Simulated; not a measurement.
# CH₅ClInN: a reaction over two bond lengths, part 2 of 2

A grid of calculations on the system CH₄InN + ClH, to see where the energy is lowest and how it rises around there.

RKS PBE-D4/def2-SVP.

## Step 5: Point (1.836 Å, 2.548 Å)

input.yaml

```yaml
crystal:
  periodic: [false, false, false]
  atoms:
    - { symbol: In, position_ang: [-2.541623, 0.003516, -0.416732] }
    - { symbol: "N", position_ang: [-0.021634, -0.370923, -0.458633] }
    - { symbol: C, position_ang: [0.759119, -0.613937, 0.741379] }
    - { symbol: H, position_ang: [-0.267605, 1.409258, -0.834597] }
    - { symbol: Cl, position_ang: [-1.208637, 2.439875, -0.989567] }
    - { symbol: H, position_ang: [0.376685, -0.802857, -1.304134] }
    - { symbol: H, position_ang: [0.693037, -1.689775, 1.038321] }
    - { symbol: H, position_ang: [1.842496, -0.363354, 0.633174] }
    - { symbol: H, position_ang: [0.368163, -0.011701, 1.590888] }
basis:
  gaussian: { orbitals: def2-SVP }
hamiltonian:
  xc: pbe
  dispersion: d4
output:
  forces: true
relax:
  f_tol: 0.02
  max_steps: 50
  escape_saddle: false
  constraints: [{ distance: [1, 3] }, { distance: [0, 1] }]
scf:
  lower_state_search: "off"
```

Command:

```
dft run input.yaml --threads 1 --pin off --max-ram 2560MiB --backend cpu --events-out ev --progress --plain --runs-dir out
```

The log of the run:

```text
Warning: RAYON_NUM_THREADS=1 ignored (pool sized by the plan → 1); use --threads N
The last accepted step is kept in <dir> (removed where the run ends without a failure and the disk answers)
Engine: dft, aarch64-unknown-linux-gnu
Functional definition: PBE
  parameter kappa = 0.804
  parameter beta = 0.06672455060314922
  exchange = pbe_x(kappa = kappa, mu = beta*pi^2/3)
  correlation = pbe_c(beta = beta)
these checks for a lower state are left out or cut short: stability, starts, cluster_reference, orbital_swaps, neighbouring_geometries, increment
1131 factors; their error is unknown
mean field evaluation 1: about -20279.4625 eV, gradient 6.8e1 eV
mean field evaluation 2: about -20075.9640 eV, gradient 2.0e2 eV
mean field evaluation 4: about -20289.2395 eV, gradient 2.7e1 eV
mean field evaluation 8: about -20291.1966 eV, gradient 1.5e-1 eV
mean field evaluation 16: about -20291.1519 eV, gradient 1.3e-4 eV
mean field -20291.15190104 eV, -745.6860785265 hartree, gradient 3.9e-6 eV, S^2 0.000000; 0 other end points of the search recorded, 0 dependent functions left out
the calculation of the forces begins
reference -20291.15193986 eV, -745.6860799530 hartree; 28, 28 occupied and 69, 69 virtual orbitals, 1131 factors
relax step   1: F+E_penalty+E_count = -20291.36922648 eV  Δ(F+E_penalty+E_count) = +0.000e0 eV  max|allowed force component| = 4.840e-1 eV/Å  Δτ_max = 0.0000 Å  (19 SCF iters, accepted)
  distance N 1 - H 3 held at 1.836000 Å   reaction = +1.7920e0 eV/Å
  distance In 0 - N 1 held at 2.548000 Å   reaction = +1.0623e0 eV/Å
these checks for a lower state are left out or cut short: stability, starts, cluster_reference, orbital_swaps, neighbouring_geometries, increment
1131 factors; their error is unknown
mean field -20291.18680634 eV, -745.6873612726 hartree, gradient 2.8e-6 eV, S^2 0.000000; 0 other end points of the search recorded, 0 dependent functions left out
the calculation of the forces begins
reference -20291.18684499 eV, -745.6873626930 hartree; 28, 28 occupied and 69, 69 virtual orbitals, 1131 factors
relax step   2: F+E_penalty+E_count = -20291.40268402 eV  Δ(F+E_penalty+E_count) = -3.346e-2 eV  max|allowed force component| = 2.240e-1 eV/Å  Δτ_max = 0.1126 Å  (19 SCF iters, accepted)
  distance N 1 - H 3 held at 1.836000 Å   reaction = +1.1087e0 eV/Å
  distance In 0 - N 1 held at 2.548000 Å   reaction = +1.0798e0 eV/Å
these checks for a lower state are left out or cut short: stability, starts, cluster_reference, orbital_swaps, neighbouring_geometries, increment
1131 factors; their error is unknown
mean field evaluation 32: about -20291.1942 eV, gradient 2.2e-1 eV
mean field -20291.19427230 eV, -745.6876356416 hartree, gradient 1.2e-6 eV, S^2 0.000000; 0 other end points of the search recorded, 0 dependent functions left out
the calculation of the forces begins
reference -20291.19431099 eV, -745.6876370633 hartree; 28, 28 occupied and 69, 69 virtual orbitals, 1131 factors
relax step   3: F+E_penalty+E_count = -20291.41110639 eV  Δ(F+E_penalty+E_count) = -8.422e-3 eV  max|allowed force component| = 1.318e-1 eV/Å  Δτ_max = 0.0653 Å  (20 SCF iters, accepted)
  distance N 1 - H 3 held at 1.836000 Å   reaction = +1.2350e0 eV/Å
  distance In 0 - N 1 held at 2.548000 Å   reaction = +1.0922e0 eV/Å
these checks for a lower state are left out or cut short: stability, starts, cluster_reference, orbital_swaps, neighbouring_geometries, increment
1131 factors; their error is unknown
mean field -20291.19628738 eV, -745.6877096943 hartree, gradient 1.1e-6 eV, S^2 0.000000; 0 other end points of the search recorded, 0 dependent functions left out
the calculation of the forces begins
reference -20291.19632605 eV, -745.6877111156 hartree; 28, 28 occupied and 69, 69 virtual orbitals, 1131 factors
relax step   4: F+E_penalty+E_count = -20291.41300372 eV  Δ(F+E_penalty+E_count) = -1.897e-3 eV  max|allowed force component| = 8.437e-2 eV/Å  Δτ_max = 0.0221 Å  (22 SCF iters, accepted)
  distance N 1 - H 3 held at 1.836000 Å   reaction = +1.2847e0 eV/Å
  distance In 0 - N 1 held at 2.548000 Å   reaction = +1.1021e0 eV/Å
these checks for a lower state are left out or cut short: stability, starts, cluster_reference, orbital_swaps, neighbouring_geometries, increment
1131 factors; their error is unknown
mean field -20291.19662291 eV, -745.6877220250 hartree, gradient 1.1e-6 eV, S^2 0.000000; 0 other end points of the search recorded, 0 dependent functions left out
the calculation of the forces begins
reference -20291.19666157 eV, -745.6877234456 hartree; 28, 28 occupied and 69, 69 virtual orbitals, 1131 factors
relax step   5: F+E_penalty+E_count = -20291.41331688 eV  Δ(F+E_penalty+E_count) = -3.132e-4 eV  max|allowed force component| = 3.019e-2 eV/Å  Δτ_max = 0.0222 Å  (21 SCF iters, accepted)
  distance N 1 - H 3 held at 1.836000 Å   reaction = +1.2878e0 eV/Å
  distance In 0 - N 1 held at 2.548000 Å   reaction = +1.1308e0 eV/Å
these checks for a lower state are left out or cut short: stability, starts, cluster_reference, orbital_swaps, neighbouring_geometries, increment
1131 factors; their error is unknown
mean field -20291.19723340 eV, -745.6877444601 hartree, gradient 1.1e-6 eV, S^2 0.000000; 0 other end points of the search recorded, 0 dependent functions left out
the calculation of the forces begins
reference -20291.19727204 eV, -745.6877458800 hartree; 28, 28 occupied and 69, 69 virtual orbitals, 1131 factors
relax step   6: F+E_penalty+E_count = -20291.41372833 eV  Δ(F+E_penalty+E_count) = -4.114e-4 eV  max|allowed force component| = 1.204e-2 eV/Å  Δτ_max = 0.0236 Å  (21 SCF iters, accepted)
  distance N 1 - H 3 held at 1.836000 Å   reaction = +1.2934e0 eV/Å
  distance In 0 - N 1 held at 2.548000 Å   reaction = +1.1256e0 eV/Å
these checks for a lower state are left out or cut short: stability, starts, cluster_reference, orbital_swaps, neighbouring_geometries, increment
1131 factors; their error is unknown
mean field evaluation 64: about -20291.1975 eV, gradient 1.1e-6 eV
mean field -20291.19750917 eV, -745.6877545942 hartree, gradient 1.1e-6 eV, S^2 0.000000; 0 other end points of the search recorded, 0 dependent functions left out
the calculation of the forces begins
reference -20291.19754778 eV, -745.6877560132 hartree; 28, 28 occupied and 69, 69 virtual orbitals, 1131 factors
relax step   7: F+E_penalty+E_count = -20291.41385516 eV  Δ(F+E_penalty+E_count) = -1.268e-4 eV  max|allowed force component| = 1.195e-2 eV/Å  Δτ_max = 0.0214 Å  (21 SCF iters, accepted)
  distance N 1 - H 3 held at 1.836000 Å   reaction = +1.2892e0 eV/Å
  distance In 0 - N 1 held at 2.548000 Å   reaction = +1.1302e0 eV/Å
Total energy: -20291.41389377 eV, -745.6957065818 hartree
Atom 0 at    -2.530149    -0.034260    -0.380044 Å, force     1.124904    -0.114685    -0.031253 eV/Å
Atom 1 at     0.003562    -0.294757    -0.448985 Å, force    -1.330345     1.347357    -0.258509 eV/Å
Atom 2 at     0.757627    -0.642388     0.739117 Å, force     0.010671    -0.003069     0.011954 eV/Å
Atom 3 at    -0.290903     1.469456    -0.863397 Å, force     0.217999    -1.243915     0.292674 eV/Å
Atom 4 at    -1.235049     2.496321    -1.081048 Å, force    -0.011320     0.008911    -0.003446 eV/Å
Atom 5 at     0.360398    -0.804960    -1.269249 Å, force    -0.003676     0.003467    -0.002654 eV/Å
Atom 6 at     0.707129    -1.723295     1.028023 Å, force    -0.000814     0.002506    -0.002522 eV/Å
Atom 7 at     1.845757    -0.395040     0.658559 Å, force    -0.004863    -0.000697    -0.002058 eV/Å
Atom 8 at     0.381629    -0.070975     1.617122 Å, force    -0.002556     0.000124    -0.004186 eV/Å
Dipole moment:    -0.203156    -0.366438     0.022297 e Å
Checks for a lower state left out: stability, starts, cluster_reference, orbital_swaps, neighbouring_geometries, increment
```

Run time: 18 s. Hardware: 1 thread of Arm Neoverse V1, shared host; peak memory 0.14 GiB.

Step by step:

| step | energy from step 1 (eV) | largest force component (eV/Å) |
| --- | --- | --- |
| 1 | 0.0000 | 0.4840 |
| 2 | -0.0335 | 0.2240 |
| 3 | -0.0419 | 0.1318 |
| 4 | -0.0438 | 0.0844 |
| 5 | -0.0441 | 0.0302 |
| 6 | -0.0445 | 0.0120 |
| 7 | -0.0446 | 0.0120 |

Close pairs (by a distance rule), those that changed most:

| bond | before (Å) | after (Å) | change (Å) |
| --- | --- | --- | --- |
| In1–Cl5 | 2.836 | 2.928 | +0.092 |
| H4–Cl5 | 1.404 | 1.412 | +0.008 |
| N2–C3 | 1.452 | 1.449 | -0.003 |
| C3–H7 | 1.118 | 1.120 | +0.002 |
| C3–H8 | 1.117 | 1.119 | +0.002 |
| C3–H9 | 1.112 | 1.113 | +0.001 |
| N2–H6 | 1.030 | 1.030 | +0.000 |
| In1–N2 | 2.548 | 2.548 | +0.000 |

That is 22 kcal/mol from the zero.

## Step 6: Energy over the grid

158 points were computed, and 11 have no value (skipped by design, atoms too close, or no result). Energies in kcal/mol, from a guessed transition structure relaxed with its forming and breaking bonds held:

```tsv
distance In1–N2 (bond that breaks) (Å) ↓, distance N2–H4 (bond that forms) (Å) →	0.918	0.999	1.110	1.236	1.374	1.521	1.675	1.836	2.002	2.174	2.351	2.532	2.718
3.417	−7	−14	−13	−3	11	25	37	45	52	57	–	–	–
3.262	−9	−16	−14	−4	9	22	33	42	48	53	57	–	–
3.111	−10	−17	−16	−6	7	20	30	38	44	48	52	56	–
2.964	−12	−19	−17	−8	5	17	27	34	39	44	48	51	–
2.821	−13	−20	−18	−9	3	14	23	30	35	39	43	46	–
2.682	−14	−21	−19	−10	1	11	19	25	30	34	38	41	43
2.548	−13	−21	−19	−11	0	9	16	22	26	30	33	35	37
2.419	−12	−19	−18	−10	0	8	14	19	23	26	28	30	32
2.297	−9	−17	−16	−8	1	8	13	17	20	23	25	27	28
2.182	−4	−11	−11	−4	4	10	14	17	19	21	23	25	26
2.077	4	−3	−3	3	10	15	17	19	21	23	24	26	–
1.984	15	7	8	13	19	22	23	24	26	27	29	30	–
1.917	26	18	18	23	28	29	30	31	32	33	34	36	–
```

On the same grid, dipole moment (D):

```tsv
distance In1–N2 (bond that breaks) (Å) ↓, distance N2–H4 (bond that forms) (Å) →	0.918	0.999	1.110	1.236	1.374	1.521	1.675	1.836	2.002	2.174	2.351	2.532	2.718
3.417	2.7	2.6	2.4	2.2	2.1	2.3	2.9	3.1	3.2	3.2	–	–	–
3.262	3.0	2.9	2.7	2.4	2.2	2.2	2.7	2.9	3.0	3.0	3.0	–	–
3.111	3.3	3.2	3.0	2.6	2.3	2.2	2.5	2.7	2.8	2.8	2.8	2.7	–
2.964	3.7	3.5	3.3	2.9	2.5	2.2	2.4	2.5	2.5	2.5	2.5	2.5	–
2.821	4.0	3.9	3.7	3.2	2.7	2.3	2.2	2.3	2.3	2.3	2.2	2.1	–
2.682	4.3	4.2	4.0	3.5	2.9	2.3	2.2	2.1	2.1	2.0	1.9	1.8	1.7
2.548	4.7	4.6	4.4	3.9	3.1	2.5	2.2	2.0	1.9	1.8	1.6	1.5	1.2
2.419	5.0	4.9	4.8	4.2	3.3	2.7	2.3	2.0	1.8	1.6	1.4	1.1	0.7
2.297	5.4	5.3	5.1	4.5	3.6	2.9	2.5	2.2	2.0	1.6	1.4	1.0	0.4
2.182	5.7	5.6	5.4	4.7	3.8	3.2	2.8	2.5	2.1	1.9	1.6	1.2	0.8
2.077	6.0	5.9	5.7	5.0	4.1	3.6	3.1	2.8	2.4	2.2	2.0	1.6	–
1.984	6.3	6.2	6.0	5.2	4.3	3.8	3.4	3.2	2.9	2.6	2.3	2.0	–
1.917	6.5	6.4	6.2	5.4	4.5	4.0	3.6	3.2	2.9	2.6	2.6	2.1	–
```

## Step 7: Summary of results

This closing draws on all 2 parts.

| quantity | value |
| --- | --- |
| lowest point | (0.999 Å, 2.682 Å), −21 kcal/mol |
| highest computed point (blank points may lie higher) | (2.174 Å, 3.417 Å), 78 kcal/mol above the lowest |
| dipole moment (D) | 0.4 at (2.718 Å, 2.297 Å) to 6.5 at (0.918 Å, 1.917 Å); 4.2 at the lowest point |
| time for the whole task | 51 min on 1 thread, shared host |

The lowest computed point is at (0.999 Å, 2.682 Å), −21 kcal/mol from a guessed transition structure relaxed with its forming and breaking bonds held. The highest computed point, (2.174 Å, 3.417 Å), lies 78 kcal/mol above the lowest. The reference is spin-restricted, so regions with a bond pulled apart lie too high.
